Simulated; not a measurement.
# Sc2C: what a guessed cell relaxes into, part 2 of 3

Where does this trial cell of Sc2C go when cell and atoms are let free?

DFT PBE, scalar-relativistic, plane waves, PAW. The steps go on from the part before.

### Step 4. Rough relaxation on the coarse mesh

Contents of input.yaml:

```yaml
crystal:
  lattice:
    - [4.58358098, 0.0, 0.0]
    - [0.0, 4.7066708, 0.0]
    - [0.0, 0.0, 4.13746272]
  atoms:
    - { symbol: Sc, position: [0.96415318, 0.74321371, 0.0] }
    - { symbol: Sc, position: [0.03584682, 0.25678629, 0.0] }
    - { symbol: Sc, position: [0.53584682, 0.24321371, 0.5] }
    - { symbol: Sc, position: [0.46415318, 0.75678629, 0.5] }
    - { symbol: C, position: [0.0, 0.5, 0.5] }
    - { symbol: C, position: [0.5, 0.0, 0.0] }
basis:
  ecutwfc: 420
kpoints:
  mp_grid: { grid: [4, 4, 4] }
hamiltonian:
  xc: pbe
scf:
  occupations: { method: gaussian, width: 0.1 }
  lower_state_search: "off"
output:
  forces: true
  stress: true
  eigenvalues: true
relax:
  adjacent_minimum: "off"
  f_tol: 0.04
  max_steps: 70
  cell: { stress_tol: 0.4 }
```

Command:

```console
$ dft run input.yaml --threads 1 --pin off --max-ram 2560MiB --backend cpu --events-out ev --progress --plain --runs-dir out
```

What it wrote:

```text
Warning: RAYON_NUM_THREADS=1 ignored (pool sized by the plan → 1); use --threads N
Engine: dft, aarch64-unknown-linux-gnu
Pseudopotentials: kind: paw
Pseudopotential: Sc, paw, valence charge 11, recommended cutoff 420 eV (normal), Sc.paw
Pseudopotential: C, paw, valence charge 4, recommended cutoff 420 eV (normal), C.paw
Functional definition: PBE
  parameter kappa = 0.804
  parameter beta = 0.06672455060314922
  exchange = pbe_x(kappa = kappa, mu = beta*pi^2/3)
  correlation = pbe_c(beta = beta)
Crystal: 6 atoms, lattice volume = 89.259 Å³
Basis set: ecut = 420 eV, 1729 PW (Γ), exchange–correlation on 64×64×60 points (8 copies of the dense FFT grid, shifted against one another)
Bands: 32, of which v1, the nominal top of the filled ones, is band 26 counted from 1 (25 counted from 0)
Symmetry: 8 space group operations
Space group: Pnnm (ITA 58), of the structure as read, at distance tolerance 4.5e-5 Å
k-points: 27 of 64
Non-local potential: Sc, projectors of the file, l = 0: 3, l = 1: 2, l = 2: 3, l = 3: 1
Non-local potential: C, projectors of the file, l = 0: 2, l = 1: 2, l = 2: 1
PAW form: soft (Blöchl's): semilocal exchange-correlation on the pseudo side does not see the compensation charge
PAW one-centre angular grid: Sc, 590 points (default); XC on 64 Gauss nodes
PAW one-centre angular grid: C, 110 points (default); XC on 64 Gauss nodes
Initial density: superposition of atomic densities (neutral atoms: chi_scale 0, normalization atom), corrected by the library's trained network
Initial wavefunctions: pseudopotential atomic-orbital guess
Functional: x = pbe(κ = 0.804, μ = 0.2195149727645171), c = pbe(β = 0.06672455060314922)
SCF iter   1: F=—  HF=-9043.406549 eV  |F-HF|=—  |Δ(HF+E_count)|=         —  Δρ=5.03e-3  dr2=1.74e-2  ethr=1.77e-3  ⟨swp⟩=4.7  Hψ=3458  notcnv=0
preconditioner: auto → Kerker (q_TF=auto, 2.493 Å⁻¹)  [metal: Δε(μ)=0.051 eV  Ē_g=4.972 eV  σ=0.100 eV  W_gap=0.27  n_scr=26 (ndim 8)  ℏωp=17.6 eV  f_vac=0.000  D(μ)=5.22/eV (n_scr^D=48)]
SCF iter   2: F=—  HF=-9043.404529 eV  |F-HF|=—  |Δ(HF+E_count)|=   2.02e-3  Δρ=2.87e-3  dr2=6.70e-3  ethr=3.35e-5  ⟨swp⟩=1.1  Hψ=1083  notcnv=0
SCF iter   3: F=—  HF=-9043.404079 eV  |F-HF|=—  |Δ(HF+E_count)|=   4.50e-4  Δρ=5.60e-4  dr2=4.35e-4  ethr=1.29e-5  ⟨swp⟩=2.6  Hψ=1482  notcnv=0
SCF iter   4: F=—  HF=-9043.404032 eV  |F-HF|=—  |Δ(HF+E_count)|=   4.68e-5  Δρ=1.52e-4  dr2=2.02e-5  ethr=8.36e-7  ⟨swp⟩=2.1  Hψ=1033  notcnv=0
SCF iter   5: F=—  HF=-9043.403919 eV  |F-HF|=—  |Δ(HF+E_count)|=   1.13e-4  Δρ=3.59e-5  dr2=1.38e-6  ethr=3.89e-8  ⟨swp⟩=2.4  Hψ=1141  notcnv=0
SCF iter   6: F=-9043.403919 eV  HF=-9043.403919 eV  |F-HF|=5.38e-9  |Δ(HF+E_count)|=   9.75e-8  Δρ=8.27e-6  dr2=6.42e-8  ethr=1.92e-10  ⟨swp⟩=5.4  Hψ=3306  notcnv=0
SCF 1 converged in 6 iterations: F = -9043.403919 eV  dr2 = 6.42e-8
relax step   1: F+E_penalty+E_count = -9043.40391935 eV  Δ(F+E_penalty+E_count) = +0.000e0 eV  max|allowed force component| = 9.655e-1 eV/Å  Δτ_max = 0.0000 Å  P = +4.148 GPa  Ω = 89.259 Å³  (6 SCF iters, dr2 threshold 1.00e-7 eV, accepted)
Crystal: 6 atoms, lattice volume = 88.373 Å³
Basis set: ecut = 420 eV, 1715 PW (Γ), exchange–correlation on 64×64×60 points (8 copies of the dense FFT grid, shifted against one another)
Initial density: handed on by an earlier stage of this run
Initial wavefunctions: those handed on with the density
iter 1 solved again at ethr=6.89e-4 eV; its pass at ethr=3.10e-3 eV (dr2=3.59e-1 eV) is discarded
SCF iter   1: F=—  HF=-9044.795282 eV  |F-HF|=—  |Δ(HF+E_count)|=         —  Δρ=1.77e-2  dr2=3.59e-1  ethr=6.89e-4  ⟨swp⟩=1.0  Hψ=4718  notcnv=0
preconditioner: auto → Kerker (q_TF=auto, 2.497 Å⁻¹)  [metal: Δε(μ)=0.032 eV  Ē_g=5.192 eV  σ=0.100 eV  W_gap=0.18  n_scr=26 (ndim 8)  ℏωp=17.7 eV  f_vac=0.000  D(μ)=5.35/eV (n_scr^D=56)]
SCF iter   2: F=—  HF=-9044.734653 eV  |F-HF|=—  |Δ(HF+E_count)|=   6.06e-2  Δρ=8.05e-3  dr2=7.19e-2  ethr=6.89e-4  ⟨swp⟩=2.0  Hψ=1184  notcnv=0
SCF iter   3: F=—  HF=-9044.719805 eV  |F-HF|=—  |Δ(HF+E_count)|=   1.48e-2  Δρ=1.96e-3  dr2=4.31e-3  ethr=1.38e-4  ⟨swp⟩=2.0  Hψ=1015  notcnv=0
SCF iter   4: F=—  HF=-9044.719128 eV  |F-HF|=—  |Δ(HF+E_count)|=   6.77e-4  Δρ=3.72e-4  dr2=1.61e-4  ethr=8.30e-6  ⟨swp⟩=2.1  Hψ=1099  notcnv=0
SCF iter   5: F=—  HF=-9044.719207 eV  |F-HF|=—  |Δ(HF+E_count)|=   7.93e-5  Δρ=9.97e-5  dr2=1.13e-5  ethr=3.09e-7  ⟨swp⟩=2.2  Hψ=1058  notcnv=0
SCF iter   6: F=-9044.719207 eV  HF=-9044.719207 eV  |F-HF|=6.47e-8  |Δ(HF+E_count)|=   8.96e-7  Δρ=2.15e-5  dr2=3.66e-7  ethr=1.15e-9  ⟨swp⟩=3.9  Hψ=3220  notcnv=0
SCF 2 converged in 6 iterations: F = -9044.719207 eV  dr2 = 3.66e-7
relax step   2: F+E_penalty+E_count = -9044.71920667 eV  Δ(F+E_penalty+E_count) = -1.315e0 eV  max|allowed force component| = 8.039e-1 eV/Å  Δτ_max = 0.0097 Å  P = +4.110 GPa  Ω = 88.373 Å³  energy of the carried Pulay correction = +7.603e-4 eV  (6 SCF iters, dr2 threshold 6.00e-7 eV, accepted)
Crystal: 6 atoms, lattice volume = 88.732 Å³
Basis set: ecut = 420 eV, 1727 PW (Γ), exchange–correlation on 64×64×60 points (8 copies of the dense FFT grid, shifted against one another)
iter 1 solved again at ethr=2.72e-4 eV; its pass at ethr=3.10e-3 eV (dr2=1.42e-1 eV) is discarded
SCF iter   1: F=—  HF=-9045.688107 eV  |F-HF|=—  |Δ(HF+E_count)|=         —  Δρ=1.16e-2  dr2=1.42e-1  ethr=2.72e-4  ⟨swp⟩=1.0  Hψ=4813  notcnv=0
preconditioner: auto → Kerker (q_TF=auto, 2.496 Å⁻¹)  [metal: Δε(μ)=0.026 eV  Ē_g=5.154 eV  σ=0.100 eV  W_gap=0.14  n_scr=28 (ndim 8)  ℏωp=17.6 eV  f_vac=0.000  D(μ)=3.85/eV (n_scr^D=28)]
SCF iter   2: F=—  HF=-9045.661750 eV  |F-HF|=—  |Δ(HF+E_count)|=   2.64e-2  Δρ=6.17e-3  dr2=4.22e-2  ethr=2.72e-4  ⟨swp⟩=1.9  Hψ=972  notcnv=0
SCF iter   3: F=—  HF=-9045.650210 eV  |F-HF|=—  |Δ(HF+E_count)|=   1.15e-2  Δρ=1.38e-3  dr2=2.73e-3  ethr=8.11e-5  ⟨swp⟩=2.5  Hψ=1097  notcnv=0
SCF iter   4: F=—  HF=-9045.649590 eV  |F-HF|=—  |Δ(HF+E_count)|=   6.20e-4  Δρ=3.78e-4  dr2=1.73e-4  ethr=5.24e-6  ⟨swp⟩=2.0  Hψ=1082  notcnv=0
SCF iter   5: F=—  HF=-9045.649983 eV  |F-HF|=—  |Δ(HF+E_count)|=   3.93e-4  Δρ=9.34e-5  dr2=9.58e-6  ethr=3.32e-7  ⟨swp⟩=2.1  Hψ=1089  notcnv=0
SCF iter   6: F=-9045.649982 eV  HF=-9045.649982 eV  |F-HF|=1.76e-8  |Δ(HF+E_count)|=   9.14e-7  Δρ=2.17e-5  dr2=3.68e-7  ethr=1.15e-9  ⟨swp⟩=3.5  Hψ=3123  notcnv=0
SCF 3 converged in 6 iterations: F = -9045.649982 eV  dr2 = 3.68e-7
relax step   3: F+E_penalty+E_count = -9045.64998243 eV  Δ(F+E_penalty+E_count) = -9.308e-1 eV  max|allowed force component| = 1.315e-1 eV/Å  Δτ_max = 0.0328 Å  P = +2.750 GPa  Ω = 88.732 Å³  energy of the carried Pulay correction = +4.513e-4 eV  (6 SCF iters, dr2 threshold 6.00e-7 eV, accepted)
[... 11 lines left out ...]
relax step   4: F+E_penalty+E_count = -9046.13496737 eV  Δ(F+E_penalty+E_count) = -4.850e-1 eV  max|allowed force component| = 1.269e-1 eV/Å  Δτ_max = 0.0031 Å  P = +2.426 GPa  Ω = 88.717 Å³  energy of the carried Pulay correction = +4.647e-4 eV  (6 SCF iters, dr2 threshold 6.00e-7 eV, accepted)
[... 11 lines left out ...]
relax step   5: F+E_penalty+E_count = -9046.31476189 eV  Δ(F+E_penalty+E_count) = -1.798e-1 eV  max|allowed force component| = 1.699e-1 eV/Å  Δτ_max = 0.0717 Å  P = -0.772 GPa  Ω = 90.314 Å³  energy of the carried Pulay correction = -8.953e-4 eV  (6 SCF iters, dr2 threshold 6.00e-7 eV, accepted)
[... 11 lines left out ...]
relax step   6: F+E_penalty+E_count = -9046.36546134 eV  Δ(F+E_penalty+E_count) = -5.070e-2 eV  max|allowed force component| = 7.006e-3 eV/Å  Δτ_max = 0.1150 Å  P = -0.152 GPa  Ω = 89.521 Å³  energy of the carried Pulay correction = -2.236e-4 eV  (6 SCF iters, dr2 threshold 6.00e-7 eV, accepted)
[... 12 lines left out ...]
relax step   7: F+E_penalty+E_count = -9046.36628867 eV  Δ(F+E_penalty+E_count) = -8.273e-4 eV  max|allowed force component| = 3.100e-3 eV/Å  Δτ_max = 0.0026 Å  P = -0.010 GPa  Ω = 89.411 Å³  energy of the carried Pulay correction = -1.297e-4 eV  (6 SCF iters, dr2 threshold 6.00e-7 eV, accepted)
[... 11 lines left out ...]
relax step   8: F+E_penalty+E_count = -9046.40521691 eV  Δ(F+E_penalty+E_count) = -3.893e-2 eV  max|allowed force component| = 3.210e-3 eV/Å  Δτ_max = 0.0000 Å  P = +0.450 GPa  Ω = 89.411 Å³  stress off target by 1.31e0 GPa  SCF on the basis re-selected at this cell (its energy is not comparable with the rows above)  (6 SCF iters)
[... 14 lines left out ...]
relax step   9: F+E_penalty+E_count = -9046.40670430 eV  Δ(F+E_penalty+E_count) = -1.487e-3 eV  max|allowed force component| = 4.821e-4 eV/Å  Δτ_max = 0.0011 Å  P = +0.022 GPa  Ω = 89.734 Å³  energy of the carried Pulay correction = -2.730e-4 eV  (6 SCF iters, dr2 threshold 6.00e-7 eV, accepted)
iter 1 solved again at ethr=4.10e-9 eV; its pass at ethr=3.10e-3 eV (dr2=2.13e-6 eV) is discarded
SCF iter   1: F=—  HF=-9046.407056 eV  |F-HF|=—  |Δ(HF+E_count)|=         —  Δρ=1.73e-5  dr2=3.27e-8  ethr=4.10e-9  ⟨swp⟩=3.4  Hψ=6019  notcnv=0
preconditioner: auto → Resta (q_TF=auto, 2.491 Å⁻¹)  ε∞=12.4  [insulator: Δε(μ)=0.181 eV  Ē_g=5.183 eV  σ=0.100 eV  W_gap=0.78  n_scr=28 (ndim 8)  ℏωp=17.5 eV  f_vac=0.000  D(μ)=2.96/eV (n_scr^D=20)  ε∞_Penn≈12.4]
SCF iter   2: F=—  HF=-9046.406988 eV  |F-HF|=—  |Δ(HF+E_count)|=   6.85e-5  Δρ=8.92e-6  dr2=6.97e-9  ethr=6.30e-11  ⟨swp⟩=2.0  Hψ=1223  notcnv=0
iter 3 did not close the SCF: its close was put off for the readings that it lacked (scf_convergence_deferred on its scf_iter line)
SCF iter   3: F=-9046.406988 eV  HF=-9046.406988 eV  |F-HF|=1.39e-9  |Δ(HF+E_count)|=   8.85e-8  Δρ=1.33e-6  dr2=2.03e-10  ethr=1.34e-11  ⟨swp⟩=2.0  Hψ=1111  notcnv=0
iter 4 did not close the SCF: its close was put off for the readings that it lacked (scf_convergence_deferred on its scf_iter line)
SCF iter   4: F=-9046.406988 eV  HF=-9046.406988 eV  |F-HF|=1.27e-11  |Δ(HF+E_count)|=   1.41e-9  Δρ=1.21e-7  dr2=7.20e-12  ethr=1.00e-12  ⟨swp⟩=2.0  Hψ=1072  notcnv=0
iter 5 did not close the SCF: its close was put off for the readings that it lacked (scf_convergence_deferred on its scf_iter line)
SCF iter   5: F=-9046.406988 eV  HF=-9046.406988 eV  |F-HF|=1.82e-12  |Δ(HF+E_count)|=  1.27e-11  Δρ=2.02e-8  dr2=4.67e-13  ethr=1.00e-12  ⟨swp⟩=1.0  Hψ=864  notcnv=0
iter 6 did not close the SCF: its close was put off for the readings that it lacked (scf_convergence_deferred on its scf_iter line)
SCF iter   6: F=-9046.406988 eV  HF=-9046.406988 eV  |F-HF|=1.82e-12  |Δ(HF+E_count)|=    0.00e0  Δρ=5.21e-9  dr2=3.18e-14  ethr=1.00e-12  ⟨swp⟩=1.0  Hψ=864  notcnv=0
SCF iter   7: F=-9046.406988 eV  HF=-9046.406988 eV  |F-HF|=1.82e-12  |Δ(HF+E_count)|=  3.64e-12  Δρ=1.29e-9  dr2=1.21e-15  ethr=1.00e-12  ⟨swp⟩=1.0  Hψ=1836  notcnv=0
SCF 10 converged in 7 iterations: F = -9046.406988 eV  dr2 = 1.21e-15
relax step  10: F+E_penalty+E_count = -9046.40698777 eV  Δ(F+E_penalty+E_count) = -2.835e-4 eV  max|allowed force component| = 4.694e-4 eV/Å  Δτ_max = 0.0000 Å  P = +0.022 GPa  Ω = 89.734 Å³  stress off target by 9.09e-2 GPa  SCF on the basis re-selected at this cell (its energy is not comparable with the rows above)  (7 SCF iters)
basis re-selected at this cell: Δ(F+E_penalty+E_count) = -2.835e-4 eV, ΔP = +0.000 GPa vs the last step (what re-selecting the basis moved, of the pressure what is left beyond the Pulay correction that the steps carried, after the strain that the cell walked since its last selection, with what the two solves' SCF thresholds leave and, on support functions, any second-order correction that the steps lacked; it is no measure of the basis error at this ecutwfc). This SCF's stress stands 9.09e-2 GPa from its target on what of the cell is left free (relax.cell.stress_tol is 4.00e-1 GPa) and its largest allowed force component is 4.69e-4 eV/Å (relax.f_tol is 4.00e-2 eV/Å): within both
SCF converged after 7 iterations
Free energy (F): -9046.406988 eV
Harris-Foulkes:  -9046.406988 eV  (|F-HF|=1.82e-12)
Internal energy: -9046.392201 eV  (E = F + TS)
E sigma→0 (E₀):  -9046.399594 eV
Entropy (-TS):   -0.014787 eV (-2.465 meV/atom)
Fermi energy:    12.160452 eV
--- Per-component energies (eV) ---
  E_band       = -503.452609
  E_kinetic    = 1227.932999
  E_local      = -3139.697176  (includes V_loc(G=0)·N_el)
  E_nonlocal   = 385.854787
  E_hartree    = 1071.467111
  E_xc         = -517.897457
  E_vxc        = -641.942374  (∫ρ·V_xc dr)
  E_paw        = -4020.800965  (= ΣΔE_a)
  E_vpaw       = -478.535119  (= ΣTr[D̂ρ^β])
  E_aug_tail   = 0.000054  (compensation charges beyond the density's cutoff)
  E_ewald      = -4053.251553
  E_smearing   = -0.014787  (= −TS)
  E_closure    = 0.000000  (closes the sum)
  Σ components = -9046.406988   (vs F -9046.406988, Δ=0.00e0)
--- Forces (eV/Å), atoms counted from 1 ---
  atom   1  Sc    -0.00020570    -0.00046939    -0.00000000
  atom   2  Sc     0.00020570     0.00046939     0.00000000
  atom   3  Sc     0.00020570    -0.00046939    -0.00000000
  atom   4  Sc    -0.00020570     0.00046939     0.00000000
  atom   5  C      0.00000000     0.00000000     0.00000000
  atom   6  C      0.00000000    -0.00000000    -0.00000000
  max |Σ_I F_I| component: 1.08e-19 eV/Å
--- Stress (GPa, compression-positive) ---
       -0.017770      -0.000000       0.000000
       -0.000000       0.090933       0.000000
        0.000000       0.000000      -0.007639
  P = ⅓ Tr σ = 0.0218 GPa (0.218 kbar)
--- Band table (eV; the first three rows and the last of 27) ---
  k-point 0: bands = ["-37.0991", "-36.9818", "-36.8793", "-36.7737", "-16.2011", "-16.0216", "-16.0213", "-15.9231", "-15.8905", "-15.8902", "-15.3318", "-15.3250", "-15.3250", "-15.2420", "-15.2420", "-15.1815", "1.5878", "2.6817", "8.0531", "8.7891", "8.7900", "8.8126", "10.4935", "10.4941", "10.6946", "11.5443", "11.5534", "12.4111", "12.5223", "12.9131", "15.1187", "15.1191"]
  k-point 1: bands = ["-37.0666", "-36.9511", "-36.9111", "-36.8038", "-16.1588", "-15.9615", "-15.9423", "-15.9235", "-15.8139", "-15.7992", "-15.4526", "-15.4311", "-15.3568", "-15.3407", "-15.3088", "-15.2025", "1.9106", "2.6792", "8.3826", "8.6291", "9.0338", "9.2040", "9.7066", "10.2548", "10.9361", "11.7941", "11.9666", "12.8951", "12.9693", "14.2150", "14.4604", "14.8987"]
  k-point 2: bands = ["-36.9885", "-36.9885", "-36.8771", "-36.8771", "-16.0580", "-16.0580", "-15.7217", "-15.7217", "-15.6813", "-15.6813", "-15.6045", "-15.6045", "-15.5736", "-15.5736", "-15.2546", "-15.2546", "2.4611", "2.4611", "8.5388", "8.5388", "9.5097", "9.5097", "9.6449", "9.6449", "11.8338", "11.8338", "13.0818", "13.0818", "13.2673", "13.2673", "14.2797", "14.2797"]
  k-point 26: bands = ["-36.9311", "-36.9311", "-36.9310", "-36.9310", "-16.1089", "-16.1089", "-16.0822", "-16.0822", "-15.6612", "-15.6612", "-15.6609", "-15.6609", "-15.2097", "-15.2097", "-15.2064", "-15.2064", "2.6996", "2.6996", "9.1279", "9.1279", "9.1280", "9.1280", "10.4544", "10.4544", "10.8073", "10.8073", "12.9822", "12.9822", "12.9831", "12.9831", "14.6395", "14.6396"]
--- Relaxed structure (8 steps of the walk, 8 accepted, 2 SCFs on fresh bases) ---
  F+E_penalty+E_count = -9046.40698777 eV   max|allowed force component| = 4.694e-4 eV/Å   (the final SCF, on the basis selected at the relaxed cell)
  cell:  # Å, volume = 89.7342 Å³
    - [3.9936939195717494, -1.6789845949472772e-33, 4.1975777700865033e-33]
    - [-1.7240729030794122e-33, 5.627149802577976, 2.3832772483744817e-33]
    - [3.075720884523729e-33, 2.0950521473848562e-33, 3.992960201855009]
  atoms:
    - { symbol: Sc, position: [1.000023676366888, 0.7500116400800603, 3.4198178960819613e-34] }
    - { symbol: Sc, position: [-2.367636688788597e-5, 0.2499883599199398, 5.747314868911278e-34] }
    - { symbol: Sc, position: [0.499976323633112, 0.25001164008006016, 0.49999999999999994] }
    - { symbol: Sc, position: [0.5000236763668879, 0.7499883599199397, 0.49999999999999994] }
    - { symbol: C, position: [-3.942340341959318e-20, 0.5, 0.49999999999999994] }
    - { symbol: C, position: [0.5, 5.114894439789681e-35, -9.038163739219139e-34] }
```

Run time: 94 s. Hardware: 1 thread of Arm Neoverse N1, shared host; peak memory 0.38 GiB.

Step by step:

```csv
step,energy from step 1 (eV/cell),largest force component (eV/Å),pressure (GPa),volume (Å³)
1,0.0000,0.9655,4.15,89.26
2,-1.3153,0.8039,4.11,88.37
3,-2.2461,0.1315,2.75,88.73
4,-2.7310,0.1269,2.43,88.72
5,-2.9108,0.1699,-0.77,90.31
6,-2.9615,0.0070,-0.15,89.52
7,-2.9624,0.0031,-0.01,89.41
8,-3.0013,0.0032,0.45,89.41
9,-3.0028,0.0005,0.02,89.73
10,-3.0031,0.0005,0.02,89.73
```

Step 1 is the start. Steps 8, 10 each repeat the geometry before them on a plane-wave basis chosen anew, so the energy can jump there without any move.

|  | before | after | change |
| --- | --- | --- | --- |
| a (Å) | 4.584 | 3.994 | -12.9 % |
| b (Å) | 4.707 | 5.627 | +19.6 % |
| c (Å) | 4.137 | 3.993 | -3.5 % |
| volume (Å³/atom) | 14.88 | 14.96 | +0.5 % |
| shortest distance (Å) | 2.313 | 2.442 | +5.6 % |
| space group (0.01 Å) | Pnnm | I4/mmm | changed |

[end of part 2 of 3]
